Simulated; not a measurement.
# Zn4SO3: a trial structure relaxed, part 3 of 4

The task: take a trial cell of Zn4SO3 to zero force and stress.

DFT PBE, scalar-relativistic, plane waves, PAW. Earlier steps stand in the parts before.

### 5 Full relaxation

The end of the coarse run is made exact in the group found at a tolerance of 0.06 Å and reduced to its primitive cell.

input.yaml reads:

```yaml
crystal:
  lattice:
    - [3.4381820307, 0.0, 0.0]
    - [0.0, 3.4381820307, 0.0]
    - [0.0, 0.0, 9.47033506]
  atoms:
    - { symbol: Zn, position: [0.5, 0.0, 0.6118294298] }
    - { symbol: Zn, position: [0.0, 0.5, 0.8395002716] }
    - { symbol: Zn, position: [0.5, 0.0, 0.1604997284] }
    - { symbol: Zn, position: [0.0, 0.5, 0.3881705702] }
    - { symbol: S, position: [0.5, 0.5, 0.0] }
    - { symbol: O, position: [0.0, 0.0, 0.7246033318] }
    - { symbol: O, position: [0.0, 0.0, 0.2753966682] }
    - { symbol: O, position: [0.5, 0.5, 0.5] }
basis:
  ecutwfc: 420
kpoints:
  mp_grid: { grid: [12, 12, 4] }
hamiltonian:
  xc: pbe
scf:
  occupations: { method: gaussian, width: 0.1 }
output:
  forces: true
  stress: true
  eigenvalues: true
  write_density: true
  write_potential: true
  elf: true
  volumetric_format: npy
relax:
  adjacent_minimum: "off"
  f_tol: 0.01
  max_steps: 80
  cell: { stress_tol: 0.05 }
```

On the command line:

```console
$ dft run input.yaml --threads 1 --pin off --max-ram 2560MiB --backend cpu --events-out ev --progress --plain --runs-dir out
```

What it wrote:

```text
Warning: RAYON_NUM_THREADS=1 ignored (pool sized by the plan → 1); use --threads N
Engine: dft, aarch64-unknown-linux-gnu
Pseudopotentials: kind: paw
Pseudopotential: Zn, paw, valence charge 12, recommended cutoff 420 eV (normal), Zn.paw
Pseudopotential: S, paw, valence charge 6, recommended cutoff 420 eV (normal), S.paw
Pseudopotential: O, paw, valence charge 6, recommended cutoff 420 eV (normal), O.paw
Functional definition: PBE
  parameter kappa = 0.804
  parameter beta = 0.06672455060314922
  exchange = pbe_x(kappa = kappa, mu = beta*pi^2/3)
  correlation = pbe_c(beta = beta)
Crystal: 8 atoms, lattice volume = 111.950 Å³
Basis set: ecut = 420 eV, 2179 PW (Γ), exchange–correlation on 48×48×128 points (8 copies of the dense FFT grid, shifted against one another)
Bands: 44, of which v1, the nominal top of the filled ones, is band 36 counted from 1 (35 counted from 0)
Symmetry: 8 space group operations
Space group: P-4m2 (ITA 115), of the structure as read, at distance tolerance 4.8e-5 Å
k-points: 84 of 576 (time reversal used)
Non-local potential: Zn, projectors of the file, l = 0: 2, l = 1: 2, l = 2: 3, l = 3: 1
Non-local potential: S, projectors of the file, l = 0: 2, l = 1: 2, l = 2: 2
Non-local potential: O, projectors of the file, l = 0: 2, l = 1: 2, l = 2: 1
PAW form: soft (Blöchl's): semilocal exchange-correlation on the pseudo side does not see the compensation charge
PAW one-centre angular grid: Zn, 590 points (default); XC on 64 Gauss nodes
PAW one-centre angular grid: S, 110 points (default); XC on 64 Gauss nodes
PAW one-centre angular grid: O, 110 points (default); XC on 64 Gauss nodes
Initial density: superposition of atomic densities (neutral atoms: chi_scale 0, normalization atom), corrected by the library's trained network
Initial wavefunctions: pseudopotential atomic-orbital guess
Functional: x = pbe(κ = 0.804, μ = 0.2195149727645171), c = pbe(β = 0.06672455060314922)
SCF iter   1: F=—  HF=-15882.695277 eV  |F-HF|=—  |Δ(HF+E_count)|=         —  Δρ=1.81e-3  dr2=5.46e-3  ethr=1.77e-3  ⟨swp⟩=6.8  Hψ=14854  notcnv=0  defer=24
preconditioner: auto → Resta (q_TF=auto, 2.535 Å⁻¹)  ε∞=7.4  [insulator: Δε(μ)=0.449 eV  Ē_g=11.728 eV  σ=0.100 eV  W_gap=0.74  n_scr=26 (ndim 8)  ℏωp=29.8 eV  f_vac=0.019  D(μ)=0.10/eV (n_scr^D=0)  ε∞_Penn≈7.4]
SCF iter   2: F=—  HF=-15882.696474 eV  |F-HF|=—  |Δ(HF+E_count)|=   1.20e-3  Δρ=9.60e-4  dr2=1.53e-3  ethr=7.58e-6  ⟨swp⟩=2.1  Hψ=6829  notcnv=0  defer=28
SCF iter   3: F=—  HF=-15882.696412 eV  |F-HF|=—  |Δ(HF+E_count)|=   6.15e-5  Δρ=4.59e-4  dr2=4.22e-4  ethr=2.13e-6  ⟨swp⟩=2.2  Hψ=6271  notcnv=0  defer=28
SCF iter   4: F=—  HF=-15882.696339 eV  |F-HF|=—  |Δ(HF+E_count)|=   7.28e-5  Δρ=2.24e-4  dr2=7.41e-5  ethr=5.86e-7  ⟨swp⟩=2.0  Hψ=6183  notcnv=0  defer=28
SCF iter   5: F=—  HF=-15882.696310 eV  |F-HF|=—  |Δ(HF+E_count)|=   2.92e-5  Δρ=1.05e-4  dr2=1.33e-5  ethr=1.03e-7  ⟨swp⟩=2.0  Hψ=6174  notcnv=0  defer=28
SCF iter   6: F=—  HF=-15882.696317 eV  |F-HF|=—  |Δ(HF+E_count)|=   6.97e-6  Δρ=6.69e-5  dr2=3.41e-6  ethr=1.85e-8  ⟨swp⟩=2.0  Hψ=6411  notcnv=0  defer=28
SCF iter   7: F=—  HF=-15882.696316 eV  |F-HF|=—  |Δ(HF+E_count)|=   6.76e-7  Δρ=1.68e-5  dr2=3.16e-7  ethr=4.74e-9  ⟨swp⟩=2.0  Hψ=6226  notcnv=0  defer=28
SCF iter   8: F=—  HF=-15882.696317 eV  |F-HF|=—  |Δ(HF+E_count)|=   2.51e-7  Δρ=1.16e-5  dr2=1.19e-7  ethr=1.39e-10  ⟨swp⟩=12.9  Hψ=26908  notcnv=0
SCF iter   9: F=-15882.696317 eV  HF=-15882.696317 eV  |F-HF|=6.60e-9  |Δ(HF+E_count)|=   1.24e-8  Δρ=2.51e-6  dr2=7.81e-9  ethr=1.39e-10  ⟨swp⟩=7.8  Hψ=22712  notcnv=0
SCF 1 converged in 9 iterations: F = -15882.696317 eV  dr2 = 7.81e-9
relax step   1: F+E_penalty+E_count = -15882.69631670 eV  Δ(F+E_penalty+E_count) = +0.000e0 eV  max|allowed force component| = 4.997e-2 eV/Å  Δτ_max = 0.0000 Å  P = +0.037 GPa  Ω = 111.950 Å³  (9 SCF iters, dr2 threshold 1.00e-7 eV, accepted)
Crystal: 8 atoms, lattice volume = 111.936 Å³
Basis set: ecut = 420 eV, 2163 PW (Γ), exchange–correlation on 48×48×128 points (8 copies of the dense FFT grid, shifted against one another)
Initial density: handed on by an earlier stage of this run
Initial wavefunctions: those handed on with the density
iter 1 solved again at ethr=1.38e-7 eV; its pass at ethr=3.10e-3 eV (dr2=9.94e-5 eV) is discarded
SCF iter   1: F=—  HF=-15882.698301 eV  |F-HF|=—  |Δ(HF+E_count)|=         —  Δρ=3.96e-4  dr2=1.10e-4  ethr=1.38e-7  ⟨swp⟩=3.1  Hψ=18226  notcnv=0
preconditioner: auto → Resta (q_TF=auto, 2.535 Å⁻¹)  ε∞=7.4  [insulator: Δε(μ)=0.449 eV  Ē_g=11.732 eV  σ=0.100 eV  W_gap=0.85  n_scr=26 (ndim 8)  ℏωp=29.8 eV  f_vac=0.018  D(μ)=0.11/eV (n_scr^D=0)  ε∞_Penn≈7.4]
SCF iter   2: F=—  HF=-15882.698288 eV  |F-HF|=—  |Δ(HF+E_count)|=   1.37e-5  Δρ=2.28e-4  dr2=4.68e-5  ethr=1.38e-7  ⟨swp⟩=1.0  Hψ=3696  notcnv=0
SCF iter   3: F=—  HF=-15882.698294 eV  |F-HF|=—  |Δ(HF+E_count)|=   5.96e-6  Δρ=5.13e-5  dr2=2.70e-6  ethr=6.50e-8  ⟨swp⟩=2.0  Hψ=6430  notcnv=0
SCF iter   4: F=—  HF=-15882.698294 eV  |F-HF|=—  |Δ(HF+E_count)|=   3.51e-7  Δρ=3.12e-5  dr2=9.07e-7  ethr=7.05e-10  ⟨swp⟩=10.7  Hψ=28744  notcnv=0
SCF iter   5: F=-15882.698294 eV  HF=-15882.698294 eV  |F-HF|=9.37e-10  |Δ(HF+E_count)|=   7.12e-8  Δρ=7.60e-6  dr2=5.59e-8  ethr=7.05e-10  ⟨swp⟩=9.3  Hψ=27687  notcnv=0
SCF 2 converged in 5 iterations: F = -15882.698294 eV  dr2 = 5.59e-8
relax step   2: F+E_penalty+E_count = -15882.69829392 eV  Δ(F+E_penalty+E_count) = -1.977e-3 eV  max|allowed force component| = 2.735e-2 eV/Å  Δτ_max = 0.0014 Å  P = +0.012 GPa  Ω = 111.936 Å³  energy of the carried Pulay correction = +4.171e-5 eV  (5 SCF iters, dr2 threshold 5.08e-7 eV, accepted)
Crystal: 8 atoms, lattice volume = 111.880 Å³
Basis set: ecut = 420 eV, 2171 PW (Γ), exchange–correlation on 48×48×128 points (8 copies of the dense FFT grid, shifted against one another)
iter 1 solved again at ethr=3.60e-7 eV; its pass at ethr=3.10e-3 eV (dr2=2.59e-4 eV) is discarded
SCF iter   1: F=—  HF=-15882.699464 eV  |F-HF|=—  |Δ(HF+E_count)|=         —  Δρ=7.20e-4  dr2=2.70e-4  ethr=3.60e-7  ⟨swp⟩=2.5  Hψ=19105  notcnv=0
preconditioner: auto → Resta (q_TF=auto, 2.535 Å⁻¹)  ε∞=7.4  [insulator: Δε(μ)=0.443 eV  Ē_g=11.730 eV  σ=0.100 eV  W_gap=0.61  n_scr=26 (ndim 8)  ℏωp=29.8 eV  f_vac=0.018  D(μ)=0.09/eV (n_scr^D=0)  ε∞_Penn≈7.4]
SCF iter   2: F=—  HF=-15882.699455 eV  |F-HF|=—  |Δ(HF+E_count)|=   9.12e-6  Δρ=3.90e-4  dr2=9.53e-5  ethr=3.60e-7  ⟨swp⟩=1.0  Hψ=3696  notcnv=0
SCF iter   3: F=—  HF=-15882.699446 eV  |F-HF|=—  |Δ(HF+E_count)|=   8.13e-6  Δρ=9.24e-5  dr2=8.17e-6  ethr=1.32e-7  ⟨swp⟩=2.1  Hψ=6619  notcnv=0
SCF iter   4: F=—  HF=-15882.699448 eV  |F-HF|=—  |Δ(HF+E_count)|=   1.23e-6  Δρ=6.89e-5  dr2=4.45e-6  ethr=1.14e-8  ⟨swp⟩=2.0  Hψ=6707  notcnv=0
SCF iter   5: F=-15882.699447 eV  HF=-15882.699447 eV  |F-HF|=2.81e-8  |Δ(HF+E_count)|=   5.12e-7  Δρ=1.14e-5  dr2=1.25e-7  ethr=2.27e-10  ⟨swp⟩=7.6  Hψ=28613  notcnv=0
SCF 3 converged in 5 iterations: F = -15882.699447 eV  dr2 = 1.25e-7
relax step   3: F+E_penalty+E_count = -15882.69944714 eV  Δ(F+E_penalty+E_count) = -1.153e-3 eV  max|allowed force component| = 1.484e-3 eV/Å  Δτ_max = 0.0056 Å  P = +0.002 GPa  Ω = 111.880 Å³  energy of the carried Pulay correction = +2.085e-4 eV  (5 SCF iters, dr2 threshold 1.63e-7 eV, accepted)
Initial wavefunctions: pseudopotential atomic-orbital guess (no wavefunctions were taken with the density)
iter 1 solved again at ethr=1.39e-7 eV; its pass at ethr=3.10e-3 eV (dr2=1.00e-4 eV) is discarded
SCF iter   1: F=—  HF=-15882.698621 eV  |F-HF|=—  |Δ(HF+E_count)|=         —  Δρ=2.30e-4  dr2=1.88e-6  ethr=1.39e-7  ⟨swp⟩=3.0  Hψ=24732  notcnv=0
preconditioner: auto → Resta (q_TF=auto, 2.535 Å⁻¹)  ε∞=7.4  [insulator: Δε(μ)=0.442 eV  Ē_g=11.729 eV  σ=0.100 eV  W_gap=0.58  n_scr=26 (ndim 8)  ℏωp=29.8 eV  f_vac=0.019  D(μ)=0.09/eV (n_scr^D=0)  ε∞_Penn≈7.4]
SCF iter   2: F=—  HF=-15882.699239 eV  |F-HF|=—  |Δ(HF+E_count)|=   6.19e-4  Δρ=1.17e-4  dr2=5.26e-7  ethr=2.61e-9  ⟨swp⟩=2.5  Hψ=6676  notcnv=0
SCF iter   3: F=—  HF=-15882.699471 eV  |F-HF|=—  |Δ(HF+E_count)|=   2.31e-4  Δρ=1.43e-5  dr2=9.66e-8  ethr=7.30e-10  ⟨swp⟩=2.0  Hψ=6717  notcnv=0
SCF iter   4: F=—  HF=-15882.699471 eV  |F-HF|=—  |Δ(HF+E_count)|=   8.52e-7  Δρ=2.64e-6  dr2=7.08e-9  ethr=1.34e-10  ⟨swp⟩=2.0  Hψ=6385  notcnv=0
SCF iter   5: F=—  HF=-15882.699471 eV  |F-HF|=—  |Δ(HF+E_count)|=   3.19e-8  Δρ=1.77e-6  dr2=3.43e-9  ethr=9.84e-12  ⟨swp⟩=2.0  Hψ=6631  notcnv=0
SCF iter   6: F=—  HF=-15882.699471 eV  |F-HF|=—  |Δ(HF+E_count)|=   2.98e-9  Δρ=4.23e-7  dr2=3.11e-10  ethr=4.76e-12  ⟨swp⟩=2.0  Hψ=6330  notcnv=0
SCF iter   7: F=-15882.699471 eV  HF=-15882.699471 eV  |F-HF|=7.28e-12  |Δ(HF+E_count)|=  1.80e-10  Δρ=2.50e-7  dr2=5.97e-11  ethr=1.00e-12  ⟨swp⟩=6.1  Hψ=17752  notcnv=0
SCF 4 converged in 7 iterations: F = -15882.699471 eV  dr2 = 5.97e-11
relax step   4: F+E_penalty+E_count = -15882.69947150 eV  Δ(F+E_penalty+E_count) = -2.436e-5 eV  max|allowed force component| = 1.538e-3 eV/Å  Δτ_max = 0.0000 Å  P = +0.002 GPa  Ω = 111.880 Å³  stress off target by 5.15e-2 GPa  SCF on the basis re-selected at this cell (its energy is not comparable with the rows above)  (7 SCF iters)
basis re-selected at this cell: Δ(F+E_penalty+E_count) = -2.436e-5 eV, ΔP = -0.000 GPa vs the last step (what re-selecting the basis moved, of the pressure what is left beyond the Pulay correction that the steps carried, after the strain that the cell walked since its last selection, with what the two solves' SCF thresholds leave and, on support functions, any second-order correction that the steps lacked; it is no measure of the basis error at this ecutwfc). This SCF's stress stands 5.15e-2 GPa from its target on what of the cell is left free (relax.cell.stress_tol is 5.00e-2 GPa) and its largest allowed force component is 1.54e-3 eV/Å (relax.f_tol is 1.00e-2 eV/Å): not within both, so this SCF does not close the relaxation
Crystal: 8 atoms, lattice volume = 111.867 Å³
iter 1 solved again at ethr=1.08e-8 eV; its pass at ethr=3.10e-3 eV (dr2=7.78e-6 eV) is discarded
SCF iter   1: F=—  HF=-15882.699576 eV  |F-HF|=—  |Δ(HF+E_count)|=         —  Δρ=1.19e-4  dr2=8.81e-6  ethr=1.08e-8  ⟨swp⟩=3.0  Hψ=16601  notcnv=0
preconditioner: auto → Resta (q_TF=auto, 2.535 Å⁻¹)  ε∞=7.5  [insulator: Δε(μ)=0.441 eV  Ē_g=11.729 eV  σ=0.100 eV  W_gap=0.55  n_scr=26 (ndim 8)  ℏωp=29.8 eV  f_vac=0.019  D(μ)=0.09/eV (n_scr^D=0)  ε∞_Penn≈7.5]
SCF iter   2: F=—  HF=-15882.699555 eV  |F-HF|=—  |Δ(HF+E_count)|=   2.10e-5  Δρ=6.70e-5  dr2=3.37e-6  ethr=1.08e-8  ⟨swp⟩=1.0  Hψ=3696  notcnv=0
SCF iter   3: F=—  HF=-15882.699556 eV  |F-HF|=—  |Δ(HF+E_count)|=   3.37e-7  Δρ=2.09e-5  dr2=4.07e-7  ethr=4.68e-9  ⟨swp⟩=2.0  Hψ=6436  notcnv=0
SCF iter   4: F=—  HF=-15882.699556 eV  |F-HF|=—  |Δ(HF+E_count)|=   1.64e-8  Δρ=8.76e-6  dr2=7.86e-8  ethr=5.66e-10  ⟨swp⟩=2.0  Hψ=6673  notcnv=0
SCF iter   5: F=—  HF=-15882.699556 eV  |F-HF|=—  |Δ(HF+E_count)|=   9.33e-9  Δρ=3.74e-6  dr2=1.27e-8  ethr=1.09e-10  ⟨swp⟩=2.0  Hψ=6319  notcnv=0
SCF iter   6: F=-15882.699556 eV  HF=-15882.699556 eV  |F-HF|=9.17e-10  |Δ(HF+E_count)|=  1.00e-10  Δρ=1.26e-6  dr2=1.61e-9  ethr=9.21e-12  ⟨swp⟩=7.0  Hψ=21146  notcnv=0
SCF 5 converged in 6 iterations: F = -15882.699556 eV  dr2 = 1.61e-9
relax step   5: F+E_penalty+E_count = -15882.69955570 eV  Δ(F+E_penalty+E_count) = -8.420e-5 eV  max|allowed force component| = 2.440e-3 eV/Å  Δτ_max = 0.0005 Å  P = +0.001 GPa  Ω = 111.867 Å³  energy of the carried Pulay correction = +5.049e-5 eV  (6 SCF iters, dr2 threshold 6.63e-9 eV, accepted)
iter 1 solved again at ethr=1.37e-7 eV; its pass at ethr=3.10e-3 eV (dr2=9.86e-5 eV) is discarded
SCF iter   1: F=—  HF=-15882.699276 eV  |F-HF|=—  |Δ(HF+E_count)|=         —  Δρ=1.37e-4  dr2=4.44e-7  ethr=1.37e-7  ⟨swp⟩=3.0  Hψ=24704  notcnv=0
preconditioner: auto → Resta (q_TF=auto, 2.535 Å⁻¹)  ε∞=7.5  [insulator: Δε(μ)=0.441 eV  Ē_g=11.729 eV  σ=0.100 eV  W_gap=0.54  n_scr=26 (ndim 8)  ℏωp=29.8 eV  f_vac=0.019  D(μ)=0.09/eV (n_scr^D=0)  ε∞_Penn≈7.5]
SCF iter   2: F=—  HF=-15882.699512 eV  |F-HF|=—  |Δ(HF+E_count)|=   2.36e-4  Δρ=6.93e-5  dr2=1.16e-7  ethr=6.16e-10  ⟨swp⟩=2.5  Hψ=6674  notcnv=0
SCF iter   3: F=—  HF=-15882.699599 eV  |F-HF|=—  |Δ(HF+E_count)|=   8.70e-5  Δρ=4.54e-6  dr2=1.53e-8  ethr=1.61e-10  ⟨swp⟩=2.8  Hψ=6886  notcnv=0
SCF iter   4: F=—  HF=-15882.699599 eV  |F-HF|=—  |Δ(HF+E_count)|=   4.97e-8  Δρ=4.48e-7  dr2=1.75e-10  ethr=2.12e-11  ⟨swp⟩=2.1  Hψ=6377  notcnv=0
SCF iter   5: F=-15882.699599 eV  HF=-15882.699599 eV  |F-HF|=3.09e-11  |Δ(HF+E_count)|=  1.82e-10  Δρ=2.46e-7  dr2=7.42e-11  ethr=1.00e-12  ⟨swp⟩=6.7  Hψ=17765  notcnv=0
SCF 6 converged in 5 iterations: F = -15882.699599 eV  dr2 = 7.42e-11
relax step   6: F+E_penalty+E_count = -15882.69959903 eV  Δ(F+E_penalty+E_count) = -4.333e-5 eV  max|allowed force component| = 2.435e-3 eV/Å  Δτ_max = 0.0000 Å  P = +0.000 GPa  Ω = 111.867 Å³  stress off target by 3.56e-3 GPa  SCF on the basis re-selected at this cell (its energy is not comparable with the rows above)  (5 SCF iters)
basis re-selected at this cell: Δ(F+E_penalty+E_count) = -4.333e-5 eV, ΔP = -0.001 GPa vs the last step (what re-selecting the basis moved, of the pressure what is left beyond the Pulay correction that the steps carried, after the strain that the cell walked since its last selection, with what the two solves' SCF thresholds leave and, on support functions, any second-order correction that the steps lacked; it is no measure of the basis error at this ecutwfc). This SCF's stress stands 3.56e-3 GPa from its target on what of the cell is left free (relax.cell.stress_tol is 5.00e-2 GPa) and its largest allowed force component is 2.43e-3 eV/Å (relax.f_tol is 1.00e-2 eV/Å): within both
SCF converged after 5 iterations
Free energy (F): -15882.699599 eV
Harris-Foulkes:  -15882.699599 eV  (|F-HF|=3.09e-11)
Internal energy: -15882.699163 eV  (E = F + TS)
E sigma→0 (E₀):  -15882.699381 eV
Entropy (-TS):   -0.000436 eV (-0.055 meV/atom)
Fermi energy:    7.207120 eV
--- Per-component energies (eV) ---
  E_band       = 79.926022
  E_kinetic    = 1152.620751
  E_local      = -8514.918049  (includes V_loc(G=0)·N_el)
  E_nonlocal   = 2644.372124
  E_hartree    = 3545.711241
  E_xc         = -863.393001
  E_vxc        = -573.021235  (∫ρ·V_xc dr)
  E_paw        = -8398.408291  (= ΣΔE_a)
  E_vpaw       = -1720.556105  (= ΣTr[D̂ρ^β])
  E_aug_tail   = 0.005777  (compensation charges beyond the density's cutoff)
  E_ewald      = -5448.689715
  E_smearing   = -0.000436  (= −TS)
  E_closure    = 0.000000  (closes the sum)
  Σ components = -15882.699599   (vs F -15882.699599, Δ=0.00e0)
--- Forces (eV/Å), atoms counted from 1 ---
  atom   1  Zn     0.00000000    -0.00000000     0.00006109
  atom   2  Zn     0.00000000     0.00000000     0.00117780
  atom   3  Zn     0.00000000     0.00000000    -0.00117780
  atom   4  Zn     0.00000000    -0.00000000    -0.00006109
  atom   5  S     -0.00000000     0.00000000     0.00000000
  atom   6  O      0.00000000     0.00000000    -0.00243469
  atom   7  O      0.00000000     0.00000000     0.00243469
  atom   8  O      0.00000000     0.00000000     0.00000000
  max |Σ_I F_I| component: 2.47e-16 eV/Å
--- Stress (GPa, compression-positive) ---
        0.002101      -0.000000      -0.000000
       -0.000000       0.002101      -0.000000
       -0.000000      -0.000000      -0.003562
  P = ⅓ Tr σ = 0.0002 GPa (0.002 kbar)
--- Band table (eV; the first three rows and the last of 84) ---
  k-point 0: bands = ["-11.1996", "-10.8562", "-10.5495", "-5.8750", "0.4037", "0.4939", "0.5395", "0.6756", "0.6756", "0.8059", "0.8239", "0.8239", "0.9873", "0.9873", "1.1965", "1.3624", "1.3624", "1.4458", "1.4674", "1.5898", "1.8055", "1.8657", "1.9091", "1.9789", "2.8660", "4.0765", "4.0765", "4.2652", "4.6321", "4.9954", "4.9954", "5.6324", "5.6324", "6.4229", "6.9436", "6.9436", "7.2001", "10.3015", "10.7516", "12.0107", "13.0064", "14.4476", "14.9768", "15.6609"]
  k-point 1: bands = ["-11.1972", "-10.8618", "-10.5463", "-5.8747", "0.4058", "0.4901", "0.5554", "0.6858", "0.6858", "0.7889", "0.7889", "0.7936", "1.0310", "1.0310", "1.1958", "1.3398", "1.3398", "1.4465", "1.4667", "1.5925", "1.7777", "1.8659", "1.8852", "1.9788", "2.9683", "4.0949", "4.1249", "4.1249", "4.8692", "4.8816", "4.8816", "5.7161", "5.7161", "5.9801", "6.9288", "6.9288", "7.7688", "9.6540", "11.1419", "12.0530", "13.0087", "14.1499", "15.4591", "15.6537"]
  k-point 2: bands = ["-11.1948", "-10.8674", "-10.5432", "-5.8744", "0.4085", "0.4868", "0.5720", "0.7033", "0.7033", "0.7537", "0.7537", "0.7796", "1.0726", "1.0726", "1.1952", "1.3126", "1.3126", "1.4472", "1.4659", "1.5962", "1.7429", "1.8661", "1.8732", "1.9786", "3.0766", "3.9644", "4.1846", "4.1846", "4.7711", "4.7711", "5.1706", "5.5625", "5.7862", "5.7862", "6.9132", "6.9132", "8.5213", "8.8789", "11.3387", "12.0895", "13.0113", "13.9822", "15.6466", "15.6466"]
  k-point 83: bands = ["-10.5610", "-10.5423", "-10.5359", "-4.7584", "0.4510", "0.4510", "0.5818", "0.5818", "0.8687", "1.2487", "1.2487", "1.2952", "1.2952", "1.4134", "1.4951", "1.5651", "1.6429", "1.6429", "1.7665", "1.8450", "1.8673", "1.8673", "1.9722", "2.0345", "2.5125", "2.5125", "2.8364", "2.8364", "3.7176", "3.8223", "4.0063", "4.3352", "4.3352", "4.5177", "4.5177", "4.5270", "11.3897", "11.5712", "12.4562", "12.4562", "12.4955", "12.5579", "14.5056", "14.5056"]
--- Relaxed structure (4 steps of the walk, 4 accepted, 2 SCFs on fresh bases) ---
  F+E_penalty+E_count = -15882.69959903 eV   max|allowed force component| = 2.435e-3 eV/Å   (the final SCF, on the basis selected at the relaxed cell)
  cell:  # Å, volume = 111.8672 Å³
    - [3.458840441029469, 1.3739206768353769e-34, 2.926172460798349e-18]
    - [1.3739206768353769e-34, 3.458840441029469, -1.5284867529793571e-33]
    - [8.060025152729642e-18, -4.210155703285685e-33, 9.350650347864509]
  atoms:
    - { symbol: Zn, position: [0.5, 1.7504980895337034e-36, 0.6116597135888406] }
    - { symbol: Zn, position: [2.5135219476338537e-20, 0.5, 0.839171498736] }
    - { symbol: Zn, position: [0.5, 1.7504980895338317e-36, 0.16082850126399972] }
    - { symbol: Zn, position: [-1.2975080012048026e-20, 0.5, 0.38834028641115936] }
    - { symbol: S, position: [0.5, 0.5, -2.325456965258966e-20] }
    - { symbol: O, position: [5.71022993097663e-20, 3.7985808542885478e-34, 0.7238564241987872] }
    - { symbol: O, position: [-5.710229930975166e-20, 1.7504980895338317e-36, 0.27614357580121285] }
    - { symbol: O, position: [0.5, 0.5, 0.49999999999999994] }
```

Wall time 4.6 min (1 thread of Arm Neoverse V2, shared host); peak memory 0.56 GiB.

Relaxation path:

```
step  energy from step 1 (eV/cell)  largest force component (eV/Å)  pressure (GPa)  volume (Å³)
   1                        0.0000                          0.0500            0.04       111.95
   2                       -0.0020                          0.0274            0.01       111.94
   3                       -0.0031                          0.0015            0.00       111.88
   4                       -0.0032                          0.0015            0.00       111.88
   5                       -0.0032                          0.0024            0.00       111.87
   6                       -0.0033                          0.0024            0.00       111.87
```

Step 1 is the start. Steps 4, 6 each repeat the geometry before them on a plane-wave basis chosen anew, so the energy can jump there without any move.

|  | before | after | change |
| --- | --- | --- | --- |
| a (Å) | 3.438 | 3.459 | +0.6 % |
| b (Å) | 3.438 | 3.459 | +0.6 % |
| c (Å) | 9.470 | 9.351 | -1.3 % |
| volume (Å³/atom) | 13.99 | 13.98 | -0.1 % |
| shortest distance (Å) | 2.019 | 2.020 | +0.1 % |
| space group (0.01 Å) | P-4m2 | P-4m2 | same |

Forces and stress were held to the start's 8 operations: a distortion of lower symmetry was not tested.

Density in a lattice plane of the grid's cell (edges 3.46 and 9.35 Å, at 0.500 of the third edge), which holds Zn and S and O.

Values in e/Å³, 12 rows by 6 columns:
```
 0.98  0.55  0.71  0.89  0.71  0.55
41.98  2.28  0.19  0.14  0.19  2.28
 0.65  0.27  0.07  0.04  0.07  0.27
 0.06  0.04  0.05  0.06  0.05  0.04
 0.04  0.07  0.36  0.91  0.36  0.07
 0.25  0.27  2.07  7.43  2.07  0.27
22.58  1.61  0.49  0.91  0.49  1.61
 4.60  0.80  0.11  0.06  0.11  0.80
 0.10  0.07  0.04  0.04  0.04  0.07
 0.02  0.04  0.09  0.14  0.09  0.04
 0.04  0.13  0.54  0.89  0.54  0.13
 0.10  0.35  1.16 -0.04  1.16  0.35
```
Columns run along the first of these edges and rows up along the second, over one cell in 6 and 12 even steps from the bottom left corner. Atoms in the plane (fractional): Zn at (0.00, 0.84), Zn at (1.00, 0.39), S at (0.50, 1.00), O at (0.50, 0.50).

ELF in the same plane.

Ten even steps from ' ' (0.00) to '@' (0.85):
```
..--@@@@++@@@@--
  ..==%%@@%%==..
    ::--++--::  
    ::......::  
......      ....
                
      ......    
    ::++##++::  
  ..**@@@@@@**..
....##%%--%%##..
  ..--@@@@@@--..
    ..==##==..  
    ..........  
......      ....
..              
        ..      
    ::==++==::  
  ..**%%@@%%**..
  ==%%%%++%%%%==
..++@@++  ++@@++
```
Columns run along the first of these edges and rows up along the second, over one cell in 8 and 20 even steps from the bottom left corner. Atoms in the plane (fractional): Zn at (0.00, 0.84), Zn at (1.00, 0.39), S at (0.50, 1.00), O at (0.50, 0.50).

Both are smooth fields of the valence electrons: close to the nuclei they are not physical.

Outside the cores ELF peaks at 0.89 on the S–Zn line, 0.9 Å from S; 0.83 in the shell around O, 0.6 Å from O.

[end of part 3 of 4]
